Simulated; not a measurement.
# MgAu: the cost of one run

Computed with an electronic-structure code (DFT PBE, scalar-relativistic, plane waves, PAW, unless a step's input says otherwise).

## (1) The system as given

The structure is cubic, space group Pm-3m (No. 221). Conventional cell: a = 3.259 Å, b = 3.259 Å, c = 3.259 Å, α = 90.00°, β = 90.00°, γ = 90.00°. Around Mg (site symmetry m-3m) lie 8 Au at 2.82 Å. Au (site symmetry m-3m) has 8 Mg at 2.82 Å as nearest neighbours.

Coordinates:

```xyz
2
Lattice="3.2590 0.0000 0.0000 0.0000 3.2590 0.0000 0.0000 0.0000 3.2590" Properties=species:S:1:pos:R:3 pbc="T T T"
Mg    1.6295    1.6295    1.6295
Au    0.0000    0.0000    0.0000
```

The structure comes from the Crystallography Open Database.

## (2) A random distortion, cell strained

Against the listed cell: strain xx, yy, zz, yz, xz, xy = +5.8, +6.0, +1.4, +0.1, -1.1, +1.1 %; atoms moved by 0.06 Å root mean square, at most 0.06 Å.

Input file input.yaml:

```yaml
crystal:
  lattice:
    - [3.44798941, 0.03607713, -0.03496907]
    - [0.03607713, 3.4529105, 0.00404116]
    - [-0.03496907, 0.00404116, 3.30381125]
  atoms:
    - { symbol: Mg, position: [0.4933568579, 0.4976004909, 0.4829978521] }
    - { symbol: Au, position: [0.0066431421, 0.0023995091, 0.0170021479] }
basis:
  ecutwfc: 420
kpoints:
  mp_grid: { grid: [10, 10, 12] }
hamiltonian:
  xc: pbe
scf:
  occupations: { method: gaussian, width: 0.1 }
output:
  forces: true
  stress: true
  eigenvalues: true
```

Command:

```console
$ dft run input.yaml --threads 1 --pin off --max-ram 1331MiB --backend cpu --events-out ev --progress --plain --runs-dir out
```

What time and memory should one allow on 1 thread of an Arm CPU, shared host?

About 37 s, with a peak of 0.66 GiB.
